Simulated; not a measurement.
# C on a two-dimensional sheet of NbSeS of the 1H type: a line through a two-coordinate scan, part 2 of 4

One line of a two-coordinate grid on C on a two-dimensional sheet of NbSeS of the 1H type (3 atoms of substrate and one adsorbate in a 1 × 1 cell): position of C4 along the long diagonal of the hexagonal surface cell, from above S2 is varied, at height of C4 above the plane of S2 = 0.84 Å.

DFT PBE+D3(BJ), scalar-relativistic, plane waves, PAW. Earlier steps stand in the parts before.

### 5 The run at (2.60 Å, 0.84 Å)

Input file input.yaml:

```yaml
crystal:
  lattice:
    - [3.3773692121, 0.0, 0.0]
    - [-1.688684606, 2.9248875357, 0.0]
    - [0.0, 0.0, 20.2427109261]
  atoms:
    - { symbol: Nb, position: [0.0, 0.0, 0.2833078999] }
    - { symbol: S, position: [0.3333333333, 0.6666666667, 0.3577935264] }
    - { symbol: Se, position: [0.3333333333, 0.6666666667, 0.1976019919] }
    - { symbol: C, position: [0.7777777778, 0.2222222222, 0.3992899447], spin: 2.0 }
basis:
  ecutwfc: 420
kpoints:
  mp_grid: { grid: [9, 9, 1] }
hamiltonian:
  xc: pbe
  dispersion: d3bj
scf:
  occupations: { method: gaussian, width: 0.1 }
output:
  forces: true
  eigenvalues: true
  populations: true
  write_density: true
  write_potential: true
  elf: true
  volumetric_format: npy
magnetization:
  spin_polarized: true
efield:
  axis: 3
  dipole_correction: true
  ramp_width: 0.04
```

On the command line:

```console
$ dft run input.yaml --threads 1 --pin off --max-ram 3072MiB --backend cpu --events-out ev --progress --plain --runs-dir out
```

The log of the run:

```text
Warning: RAYON_NUM_THREADS=1 ignored (pool sized by the plan → 1); use --threads N
Engine: dft, x86_64-unknown-linux-gnu
Pseudopotentials: kind: paw
Pseudopotential: Nb, paw, valence charge 13, recommended cutoff 420 eV (normal), Nb.paw
Pseudopotential: S, paw, valence charge 6, recommended cutoff 420 eV (normal), S.paw
Pseudopotential: Se, paw, valence charge 16, recommended cutoff 420 eV (normal), Se.paw
Pseudopotential: C, paw, valence charge 4, recommended cutoff 420 eV (normal), C.paw
Functional definition: PBE
  parameter kappa = 0.804
  parameter beta = 0.06672455060314922
  exchange = pbe_x(kappa = kappa, mu = beta*pi^2/3)
  correlation = pbe_c(beta = beta)
Crystal: 4 atoms, lattice volume = 199.966 Å³
Basis set: ecut = 420 eV, 3919 PW (Γ), exchange–correlation on 48×48×288 points (8 copies of the dense FFT grid, shifted against one another)
Bands: 25, of which v1, the nominal top of the filled ones, is band 20 counted from 1 (19 counted from 0)
Symmetry: 2 space group operations
k-points: 25 of 81 (time reversal used)
Non-local potential: Nb, projectors of the file, l = 0: 3, l = 1: 2, l = 2: 2, l = 3: 1
Non-local potential: S, projectors of the file, l = 0: 2, l = 1: 2, l = 2: 2
Non-local potential: Se, projectors of the file, l = 0: 2, l = 1: 2, l = 2: 3, l = 3: 1
Non-local potential: C, projectors of the file, l = 0: 2, l = 1: 2, l = 2: 1
PAW form: soft (Blöchl's): semilocal exchange-correlation on the pseudo side does not see the compensation charge
PAW one-centre angular grid: Nb, 590 points (default); XC on 64 Gauss nodes
PAW one-centre angular grid: S, 110 points (default); XC on 64 Gauss nodes
PAW one-centre angular grid: Se, 590 points (default); XC on 64 Gauss nodes
PAW one-centre angular grid: C, 110 points (default); XC on 64 Gauss nodes
Initial density: superposition of atomic densities (neutral atoms: chi_scale 0, normalization atom)
Starting moments: Σ|m| = 2 μB on 1 of 4 sites
Initial wavefunctions: pseudopotential atomic-orbital guess
Functional: x = pbe(κ = 0.804, μ = 0.2195149727645171), c = pbe(β = 0.06672455060314922)
SCF iter   1: F=—  HF=-11173.509300 eV  |F-HF|=—  |Δ(HF+E_count)|=         —  Δρ=2.71e-2 (↑2.27e-2 ↓2.71e-2)  dr2=4.14e0  dr2_m=5.83e-1  M=0.627 μB ∫|m|=0.679 μB  β_m=0.44  ethr=3.10e-3  p=-0.000 e·Å  D=-7.64e-6 V/Å  ΔV_dip=0.00 eV  dr2_dipole=7.62e-2  V_vac-E_F(+/−)=5.44/5.44 eV  ⟨swp⟩=8.9  Hψ=6966  notcnv=0
Mixer restart at iter 1: flushing history
efield: sawtooth ramp at fractional position 0.7784 (placed from the atoms, in the widest stretch of the axis that holds none; the zero of the levels goes with the place), width 0.0400; the density the first Hamiltonian is built on has a dipole p = -0.000 e·Å; the dipole correction subtracts the counter field D = -7.64e-6 V/Å, which shifts the + side's vacuum level by +0.00 eV against the − side's; the planar-averaged density in the ramp window peaks in size at 8.8e-6 e/Å³
preconditioner: auto → LDOS  [metal: Δε(μ)=0.017 eV  Ē_g=9.123 eV  σ=0.100 eV  W_gap=0.09  n_scr=12 (ndim 8)  ℏωp=12.0 eV  f_vac=0.630  D(μ)=1.75/eV (n_scr^D=8)]
spin=Collinear: LDOS preconditioning applied to the charge; magnetization (m = ρ↑ − ρ↓) channel mixes plain (no charge-response kernel on spin).
SCF iter   2: F=—  HF=-11173.147430 eV  |F-HF|=—  |Δ(HF+E_count)|=   3.62e-1  Δρ=1.65e-2 (↑1.44e-2 ↓1.65e-2)  dr2=1.04e0  dr2_m=2.54e-1  M=0.559 μB ∫|m|=0.599 μB  β_m=0.48  ethr=3.10e-3  p=0.007 e·Å  D=6.45e-3 V/Å  ΔV_dip=-0.13 eV  dr2_dipole=6.41e-4  V_vac-E_F(+/−)=5.37/5.50 eV  ⟨swp⟩=2.3  Hψ=2196  notcnv=0  defer=40
density mixer auto → msr1: a metal under ldos (density of states about μ 0.93 of a free-electron gas's, 12 screened modes)
SCF iter   3: F=—  HF=-11172.994174 eV  |F-HF|=—  |Δ(HF+E_count)|=   1.53e-1  Δρ=5.31e-3 (↑5.31e-3 ↓3.77e-3)  dr2=5.85e-2  dr2_m=1.53e-2  M=0.538 μB ∫|m|=0.568 μB  β_m=0.60  ethr=2.66e-3  p=-0.016 e·Å  D=-1.49e-2 V/Å  ΔV_dip=0.30 eV  dr2_dipole=1.53e-4  V_vac-E_F(+/−)=5.42/5.12 eV  ⟨swp⟩=2.4  Hψ=2129  notcnv=0  defer=40
SCF iter   4: F=—  HF=-11172.957061 eV  |F-HF|=—  |Δ(HF+E_count)|=   3.71e-2  Δρ=1.62e-3 (↑1.62e-3 ↓1.44e-3)  dr2=1.07e-2  dr2_m=1.06e-3  M=0.562 μB ∫|m|=0.592 μB  β_m=0.68  ethr=1.50e-4  p=-0.021 e·Å  D=-1.90e-2 V/Å  ΔV_dip=0.38 eV  dr2_dipole=2.56e-4  V_vac-E_F(+/−)=5.58/5.19 eV  ⟨swp⟩=2.0  Hψ=2120  notcnv=0  defer=41
SCF iter   5: F=—  HF=-11172.956226 eV  |F-HF|=—  |Δ(HF+E_count)|=   8.35e-4  Δρ=5.93e-4 (↑4.04e-4 ↓5.93e-4)  dr2=1.92e-3  dr2_m=2.43e-4  M=0.580 μB ∫|m|=0.613 μB  β_m=0.68  ethr=2.74e-5  p=-0.032 e·Å  D=-2.92e-2 V/Å  ΔV_dip=0.59 eV  dr2_dipole=5.58e-6  V_vac-E_F(+/−)=5.68/5.09 eV  ⟨swp⟩=2.0  Hψ=1767  notcnv=0  defer=41
SCF iter   6: F=—  HF=-11172.956913 eV  |F-HF|=—  |Δ(HF+E_count)|=   6.87e-4  Δρ=2.96e-4 (↑2.49e-4 ↓2.96e-4)  dr2=1.78e-4  dr2_m=1.03e-4  M=0.583 μB ∫|m|=0.618 μB  β_m=0.80  ethr=4.93e-6  p=-0.030 e·Å  D=-2.73e-2 V/Å  ΔV_dip=0.55 eV  dr2_dipole=2.37e-5  V_vac-E_F(+/−)=5.70/5.15 eV  ⟨swp⟩=2.4  Hψ=1833  notcnv=0  defer=40
SCF iter   7: F=—  HF=-11172.957133 eV  |F-HF|=—  |Δ(HF+E_count)|=   2.19e-4  Δρ=1.11e-4 (↑9.74e-5 ↓1.11e-4)  dr2=1.66e-5  dr2_m=1.66e-5  M=0.587 μB ∫|m|=0.624 μB  β_m=0.90  ethr=4.58e-7  p=-0.031 e·Å  D=-2.82e-2 V/Å  ΔV_dip=0.57 eV  dr2_dipole=1.09e-6  V_vac-E_F(+/−)=5.71/5.14 eV  ⟨swp⟩=2.6  Hψ=2049  notcnv=0  defer=40
SCF iter   8: F=—  HF=-11172.957153 eV  |F-HF|=—  |Δ(HF+E_count)|=   2.01e-5  Δρ=3.54e-5 (↑3.03e-5 ↓3.54e-5)  dr2=2.31e-6  dr2_m=1.58e-6  M=0.589 μB ∫|m|=0.627 μB  β_m=0.88  ethr=4.26e-8  p=-0.031 e·Å  D=-2.82e-2 V/Å  ΔV_dip=0.57 eV  dr2_dipole=1.79e-8  V_vac-E_F(+/−)=5.71/5.14 eV  ⟨swp⟩=2.7  Hψ=2267  notcnv=0  defer=40
SCF iter   9: F=—  HF=-11172.957156 eV  |F-HF|=—  |Δ(HF+E_count)|=   2.87e-6  Δρ=9.68e-6 (↑9.47e-6 ↓9.68e-6)  dr2=5.49e-7  dr2_m=1.02e-7  M=0.590 μB ∫|m|=0.628 μB  β_m=0.81  ethr=5.92e-9  p=-0.031 e·Å  D=-2.83e-2 V/Å  ΔV_dip=0.57 eV  dr2_dipole=2.93e-8  V_vac-E_F(+/−)=5.71/5.14 eV  ⟨swp⟩=2.6  Hψ=2303  notcnv=0  defer=40
SCF iter  10: F=—  HF=-11172.957156 eV  |F-HF|=—  |Δ(HF+E_count)|=   1.76e-7  Δρ=2.70e-6 (↑2.33e-6 ↓2.70e-6)  dr2=4.69e-8  dr2_m=6.90e-9  M=0.590 μB ∫|m|=0.628 μB  β_m=0.76  ethr=1.41e-9  p=-0.031 e·Å  D=-2.83e-2 V/Å  ΔV_dip=0.57 eV  dr2_dipole=9.58e-9  V_vac-E_F(+/−)=5.71/5.14 eV  ⟨swp⟩=2.9  Hψ=2358  notcnv=0  defer=40
SCF iter  11: F=—  HF=-11172.957156 eV  |F-HF|=—  |Δ(HF+E_count)|=   2.75e-8  Δρ=1.25e-6 (↑1.13e-6 ↓1.25e-6)  dr2=5.09e-9  dr2_m=1.55e-9  M=0.590 μB ∫|m|=0.628 μB  β_m=0.81  ethr=1.20e-10  p=-0.031 e·Å  D=-2.83e-2 V/Å  ΔV_dip=0.57 eV  dr2_dipole=5.18e-10  V_vac-E_F(+/−)=5.71/5.14 eV  ⟨swp⟩=2.0  Hψ=2179  notcnv=0  defer=40
SCF iter  12: F=-11172.957156 eV  HF=-11172.957156 eV  |F-HF|=1.66e-9  |Δ(HF+E_count)|=   2.25e-8  Δρ=4.29e-7 (↑4.29e-7 ↓3.80e-7)  dr2=4.32e-10  dr2_m=2.14e-10  M=0.590 μB ∫|m|=0.628 μB  ethr=1.31e-11  p=-0.031 e·Å  D=-2.83e-2 V/Å  ΔV_dip=0.57 eV  dr2_dipole=1.70e-11  V_vac-E_F(+/−)=5.71/5.14 eV  ⟨swp⟩=13.4  Hψ=9768  notcnv=0
SCF 1 converged in 12 iterations: F = -11172.957156 eV  dr2 = 4.32e-10
WARN: The output density's exchange-correlation potential varies sharply where the density is thin. Do not read a vacuum level from v_tot or v_xc, or from such a field of the output density. On a cell that repeats whose density bears no net charge and no dipole along the vacuum's axis use v_es (v_loc + v_h of the components); under efield.dipole_correction with no amplitude use v_es + v_field, which holds any external_charges[].barrier, or the levels of the report's work_function block, which leave it out; under a non-zero efield.amplitude the vacuum is tilted and has no level; on a cell that repeats and bears such a dipole with no correction it is tilted too, and efield.dipole_correction with no amplitude gives each side of its ramp a level where efield: is served; in a cell that repeats whose density bears a net charge (total_charge, or a fill off its count) it is curved and has none; of a slab under crystal.periodic whose density bears no net charge use v_es, which has a level on each side, short of where the two are joined; of another it falls or rises all the way out and has none; of a slab beside external_charges read slab_vacuum_level instead, which it has where they leave it neutral. The grid or the basis barely resolves most such structure, and the values can differ between equally converged runs; as a rule a tighter scf.convergence.dr2_threshold does not remove it. Where the density itself ripples (under the LDA too) a higher basis.ecutwfc lessens it. The files hold the spikes' plane waves up to the density's cutoff. Files: v_tot_of_output_density and the like, and their columns of v_z.tsv (output.write_potential); v_xc_of_output_density and the like, and their columns of v_comp_z.tsv (output.write_potential_components). Measured: with its Gaussian average of σ = 0.25 Å subtracted twice, the exchange-correlation potential is over 0.1 eV at 61 of the grid points where the equally averaged density (valence and model cores) is under 1e-3 e/Å³, and 0.393 eV at the most among them, at an averaged density of 7.2e-8 e/Å³. The input density's (outcome.potential() and, of a run that writes arrays, v_tot and v_xc) is over 0.1 eV, so measured, at 8 points of its own thin density, 0.121 eV at the most. See output.write_potential in the manual, Limitations
SCF converged after 12 iterations
Magnetization: 0.5902 μB (19.7951 up, 19.2049 down)
Absolute magnetization: 0.6283 μB (∫|ρ↑−ρ↓|, with the PAW one-centre terms)
Spin contamination: 0.0262 ħ² per cell (⟨S²⟩ above its minimum at these occupations)
Per-site moments (μB) at R_I (Å): [(0.07896372261264524, 1.016763660955334), (0.0032832499514362, 0.7894685945967027), (0.00023230540742319333, 1.076629324711468), (0.26300071161611566, 0.7894685945967027)]
Free energy (F): -11172.957156 eV
Harris-Foulkes:  -11172.957156 eV  (|F-HF|=1.66e-9)
Internal energy: -11172.947689 eV  (E = F + TS)
E sigma→0 (E₀):  -11172.952422 eV
Entropy (-TS):   -0.009467 eV (-2.367 meV/atom)
Fermi energy:    0.130232 eV
Dipole field:    D = -0.028319 V/Å  (p = -0.031295 e·Å, saw-weighted, corrected)
Work function:   Φ+ = 5.7127 eV   Φ− = 5.1394 eV
Levels:          The Fermi level and band energies are counted from a zero that moves with the ramp; work functions are not
--- Per-component energies (eV) ---
  E_band       = -896.609181
  E_kinetic    = 703.218448
  E_local      = -29067.137701  (includes V_loc(G=0)·N_el)
  E_nonlocal   = -419.117852
  E_hartree    = 14121.120485
  E_xc         = -424.116400
  E_vxc        = -457.121536  (∫ρ·V_xc dr)
  E_paw        = -5682.627526  (= ΣΔE_a)
  E_vpaw       = 101.910993  (= ΣTr[D̂ρ^β])
  E_aug_tail   = -0.000583  (compensation charges beyond the density's cutoff)
  E_efield     = 0.000443  (sawtooth field / dipole correction)
  E_vefield    = -0.601511  (∫n·V_field dr)
  E_ewald      = 9596.926176
  E_disp       = -1.213178  (pairwise vdW)
  E_smearing   = -0.009467  (= −TS)
  E_closure    = -0.000000  (closes the sum)
  Σ components = -11172.957156   (vs F -11172.957156, Δ=0.00e0)
--- Forces (eV/Å), atoms counted from 1 ---
  atom   1  Nb    -0.06235020     0.03599791    -0.44912053
  atom   2  S     -0.87285121     0.50394088     1.43359794
  atom   3  Se     0.19620416    -0.11327852     0.07057317
  atom   4  C      0.73900232    -0.42666319    -1.05505087
  max |Σ_I F_I| component: 5.07e-6 eV/Å
--- Band table (eV; the first three rows and the last of 50) ---
  k-point 0 ↑: bands = ["-55.1505", "-47.3341", "-47.3336", "-47.3066", "-47.3043", "-47.2937", "-31.3670", "-31.1427", "-31.1051", "-16.9456", "-13.4985", "-8.5784", "-6.3994", "-4.0408", "-3.7101", "-2.1015", "-1.5879", "-1.1933", "-1.0760", "-0.3312", "0.2923", "0.9887", "2.2012", "2.6296", "3.0973"]
  k-point 1 ↑: bands = ["-55.1469", "-47.3340", "-47.3333", "-47.3066", "-47.3044", "-47.2935", "-31.3576", "-31.1670", "-31.1316", "-16.7923", "-13.3846", "-8.8237", "-6.7624", "-4.0088", "-3.6721", "-2.0706", "-1.7687", "-1.5368", "-0.7657", "-0.4012", "0.1782", "1.3064", "2.2631", "2.4945", "3.1144"]
  k-point 2 ↑: bands = ["-55.1378", "-47.3339", "-47.3324", "-47.3068", "-47.3045", "-47.2931", "-31.3342", "-31.2623", "-31.1629", "-16.3512", "-13.0756", "-9.8156", "-6.8481", "-4.2791", "-3.6588", "-2.7551", "-2.0217", "-1.6033", "-1.2088", "-0.2145", "0.9800", "1.5565", "2.1404", "2.7972", "3.6532"]
  k-point 24 ↓: bands = ["-55.0560", "-47.3351", "-47.3323", "-47.3062", "-47.3047", "-47.2911", "-31.3798", "-31.2132", "-31.1334", "-15.7844", "-12.3806", "-8.4161", "-6.8976", "-6.8056", "-4.7673", "-3.3153", "-2.1897", "-1.7930", "-1.1035", "0.9457", "1.0874", "1.3668", "2.7655", "2.9504", "4.4372"]
--- Löwdin populations: 4 sites ---
  site symbol       q [e]    m [muB]
     0     Nb     12.7880     0.1310
     1      S      5.4177    -0.0081
     2     Se     16.0501    -0.0024
     3      C      4.4472     0.4565
  spilling = 0.007618 (of n_electrons = 39.000000)
```

Wall time 27 s (1 thread of Intel Xeon Platinum 8488C (Sapphire Rapids), shared host); peak memory 0.58 GiB.

This gives work function 5.71 eV (top face), 5.14 eV (bottom face); dipole along +c -0.031 e·Å per cell.

Plane-averaged electrostatic potential energy of an electron across the slab, counted from the Fermi level:

(z (Å), V (eV)): (0.00, 5.14), (0.28, 5.14), (0.56, 5.14), (0.84, 5.13), (1.12, 5.13), (1.41, 5.12), (1.69, 5.09), (1.97, 5.02), (2.25, 4.87), (2.53, 4.51), (2.81, 3.67), (3.09, 1.53), (3.37, -1.90), (3.65, -3.58), (3.94, -4.21), (4.22, -4.54), (4.50, -4.81), (4.78, -4.78), (5.06, -7.21), (5.34, -12.85), (5.62, -16.90), (5.90, -16.62), (6.19, -12.52), (6.47, -8.32), (6.75, -8.05), (7.31, -9.18), (7.59, -10.01), (7.87, -9.84), (8.15, -7.09), (8.43, -2.24), (8.72, 2.35), (9.00, 4.35), (9.28, 5.15), (9.56, 5.48), (9.84, 5.61), (10.12, 5.67), (10.40, 5.69), (10.68, 5.70), (10.96, 5.71), (11.25, 5.71), (11.53, 5.71), (11.81, 5.71), (12.09, 5.71), (12.37, 5.71), (12.65, 5.71), (12.93, 5.71), (13.21, 5.71), (13.50, 5.71), (13.78, 5.71), (14.06, 5.71)

Per atom:

```
atom  moment in the atom's sphere (μB)  Löwdin electrons
 Nb1                              0.08             12.79
  S2                              0.00              5.42
 Se3                              0.00             16.05
  C4                              0.26              4.45
```

The Löwdin counts miss 0.30 of the 39 electrons, which the atomic orbitals do not span, so they are no charges.

The maps below are laid out on this run's own conventional cell (a, b, c = 5.850, 3.377, 20.243 Å).

Density in a lattice plane of the grid's cell (edges 5.85 and 20.24 Å, at 0.000 of the third edge), which holds Nb and S and Se and C.

Values in e/Å³, 12 rows by 6 columns:
```
0.00 0.00 0.00 0.00 0.00 0.00
0.00 0.00 0.00 0.00 0.00 0.00
0.00 0.00 0.00 0.00 0.00 0.00
0.00 0.00 0.00 0.00 0.00 0.00
0.00 0.00 0.00 0.00 0.00 0.00
0.00 0.00 0.00 0.00 0.00 0.00
0.07 0.07 0.25 0.08 0.71 1.33
0.57 0.59 1.12 0.44 0.12 0.25
2.73 0.46 0.51 0.25 0.10 0.26
0.05 0.31 2.65 0.30 0.04 0.06
0.00 0.00 0.01 0.00 0.00 0.00
0.00 0.00 0.00 0.00 0.00 0.00
```
Columns run along the first of these edges and rows up along the second, over one cell in 6 and 12 even steps from the bottom left corner. Atoms in the plane (fractional): Nb at (0.00, 0.28), S at (0.33, 0.36), Se at (0.33, 0.20), C at (0.78, 0.40).

ELF in the same plane.

Values, 12 rows by 6 columns:
```
0.00 0.00 0.00 0.00 0.00 0.00
0.00 0.00 0.00 0.00 0.00 0.00
0.00 0.00 0.00 0.00 0.00 0.00
0.00 0.00 0.00 0.00 0.00 0.00
0.00 0.00 0.00 0.00 0.00 0.00
0.01 0.00 0.00 0.00 0.19 0.32
0.23 0.13 0.58 0.12 0.92 0.80
0.29 0.72 0.60 0.75 0.14 0.17
0.72 0.31 0.59 0.50 0.18 0.10
0.05 0.76 0.82 0.75 0.02 0.07
0.00 0.05 0.31 0.06 0.00 0.00
0.00 0.00 0.00 0.00 0.00 0.00
```
Columns run along the first of these edges and rows up along the second, over one cell in 6 and 12 even steps from the bottom left corner. Atoms in the plane (fractional): Nb at (0.00, 0.28), S at (0.33, 0.36), Se at (0.33, 0.20), C at (0.78, 0.40).

Both are smooth fields of the valence electrons: close to the nuclei they are not physical.

Spin density (up less down) in a lattice plane of the grid's cell (edges 5.85 and 20.24 Å, at 0.000 of the third edge), which holds Nb and S and Se and C.

Ten even steps from ' ' (0.00 e/Å³) to '@' (0.39 e/Å³):
```
            
            
            
            
            
            
            
            
            
            
          ..
        ==@@
            
..          
            
            
            
            
            
            
```
Columns run along the first of these edges and rows up along the second, over one cell in 6 and 20 even steps from the bottom left corner. Atoms in the plane (fractional): Nb at (0.00, 0.28), S at (0.33, 0.36), Se at (0.33, 0.20), C at (0.78, 0.40).

Maxima of ELF outside the ion cores: 0.95 beside C, off the lines to its neighbours, 0.9 Å from C; 0.90 on the S–Nb line, 0.8 Å from S; 0.88 beside Se, off the lines to its neighbours, 1.0 Å from Se.

### 6 Grid point (3.25 Å, 0.84 Å)

Edit input.yaml of step 5 so:

```diff
@@ -9,3 +9,3 @@
     - { symbol: Se, position: [0.3333333333, 0.6666666667, 0.1976019919] }
-    - { symbol: C, position: [0.7777777778, 0.2222222222, 0.3992899447], spin: 2.0 }
+    - { symbol: C, position: [0.8888888889, 0.1111111111, 0.3992899447], spin: 2.0 }
 basis:
@@ -23,6 +23,2 @@
   populations: true
-  write_density: true
-  write_potential: true
-  elf: true
-  volumetric_format: npy
 magnetization:
```

On the command line:

```console
$ dft run input.yaml --threads 1 --pin off --max-ram 3072MiB --backend cpu --events-out ev --progress --plain --runs-dir out
```

The log of the run:

```text
[... 48 lines left out ...]
SCF 1 converged in 13 iterations: F = -11173.347716 eV  dr2 = 7.54e-10
SCF converged after 13 iterations
Magnetization: 0.9264 μB (19.9632 up, 19.0368 down)
Absolute magnetization: 0.9420 μB (∫|ρ↑−ρ↓|, with the PAW one-centre terms)
Spin contamination: 0.0138 ħ² per cell (⟨S²⟩ above its minimum at these occupations)
Per-site moments (μB) at R_I (Å): [(0.1491545413750041, 1.0048918347200644), (0.01863730635175237, 0.7894685946376777), (0.017802031084078147, 1.076629324711468), (0.3480330687578794, 0.7894685946376777)]
Free energy (F): -11173.347716 eV
Harris-Foulkes:  -11173.347716 eV  (|F-HF|=7.69e-10)
Internal energy: -11173.339659 eV  (E = F + TS)
E sigma→0 (E₀):  -11173.343687 eV
Entropy (-TS):   -0.008058 eV (-2.014 meV/atom)
Fermi energy:    -0.062491 eV
Dipole field:    D = -0.062061 V/Å  (p = -0.068583 e·Å, saw-weighted, corrected)
Work function:   Φ+ = 6.2987 eV   Φ− = 5.0424 eV
Levels:          The Fermi level and band energies are counted from a zero that moves with the ramp; work functions are not
--- Per-component energies (eV) ---
  E_band       = -904.988235
  E_kinetic    = 704.083888
  E_local      = -29073.613174  (includes V_loc(G=0)·N_el)
  E_nonlocal   = -419.497960
  E_hartree    = 14120.568729
  E_xc         = -424.534229
  E_vxc        = -457.656761  (∫ρ·V_xc dr)
  E_paw        = -5682.639991  (= ΣΔE_a)
  E_vpaw       = 101.872352  (= ΣTr[D̂ρ^β])
  E_aug_tail   = -0.000584  (compensation charges beyond the density's cutoff)
  E_efield     = 0.002128  (sawtooth field / dipole correction)
  E_vefield    = -1.315894  (∫n·V_field dr)
  E_ewald      = 9603.503431
  E_disp       = -1.211896  (pairwise vdW)
  E_smearing   = -0.008058  (= −TS)
  E_closure    = 0.000000  (closes the sum)
  Σ components = -11173.347716   (vs F -11173.347716, Δ=0.00e0)
--- Forces (eV/Å), atoms counted from 1 ---
  atom   1  Nb    -0.19602885     0.11317731    -0.94708578
  atom   2  S     -0.28064985     0.16203327     1.19381756
  atom   3  Se     0.22572288    -0.13032117     0.11485657
  atom   4  C      0.25095406    -0.14488839    -0.36159176
  max |Σ_I F_I| component: 3.41e-6 eV/Å
--- Band table (eV; the first three rows and the last of 50) ---
  k-point 0 ↑: bands = ["-55.4325", "-47.6172", "-47.6158", "-47.5882", "-47.5819", "-47.5725", "-31.6252", "-31.4462", "-31.4133", "-17.0711", "-13.7803", "-8.7512", "-6.5871", "-4.1067", "-3.9242", "-2.5500", "-2.0193", "-1.5017", "-0.8084", "-0.6668", "-0.1103", "1.6990", "2.2624", "2.4320", "2.7947"]
  k-point 1 ↑: bands = ["-55.4289", "-47.6169", "-47.6157", "-47.5883", "-47.5820", "-47.5723", "-31.6158", "-31.4713", "-31.4386", "-16.9189", "-13.6674", "-9.0164", "-6.9002", "-4.1110", "-3.8671", "-2.4743", "-2.1316", "-1.5833", "-1.3248", "-0.4620", "0.1409", "1.7320", "1.9975", "2.5826", "2.9432"]
  k-point 2 ↑: bands = ["-55.4198", "-47.6164", "-47.6152", "-47.5884", "-47.5821", "-47.5719", "-31.5940", "-31.5662", "-31.4679", "-16.4811", "-13.3614", "-10.0112", "-6.9486", "-4.3624", "-3.9156", "-3.0265", "-2.1538", "-1.9018", "-1.7501", "-0.2443", "0.7930", "1.7995", "2.0343", "2.9287", "3.4000"]
  k-point 24 ↓: bands = ["-55.2782", "-47.6135", "-47.6088", "-47.5873", "-47.5790", "-47.5687", "-31.6218", "-31.4419", "-31.3262", "-15.8334", "-12.6449", "-8.5105", "-6.9976", "-6.9231", "-4.9162", "-3.2174", "-2.4941", "-1.9799", "-1.1153", "0.3687", "1.2062", "2.3043", "2.5964", "2.8059", "4.3932"]
--- Löwdin populations: 4 sites ---
  site symbol       q [e]    m [muB]
     0     Nb     12.7706     0.2572
     1      S      5.4128     0.0067
     2     Se     16.0572     0.0266
     3      C      4.4609     0.5995
  spilling = 0.007652 (of n_electrons = 39.000000)
```

Run time: 28 s. Hardware: 1 thread of Intel Xeon Platinum 8488C (Sapphire Rapids), shared host; peak memory 0.59 GiB.

This gives work function 6.30 eV (top face), 5.04 eV (bottom face); dipole along +c -0.069 e·Å per cell.

(Continued in part 3 of 4.)
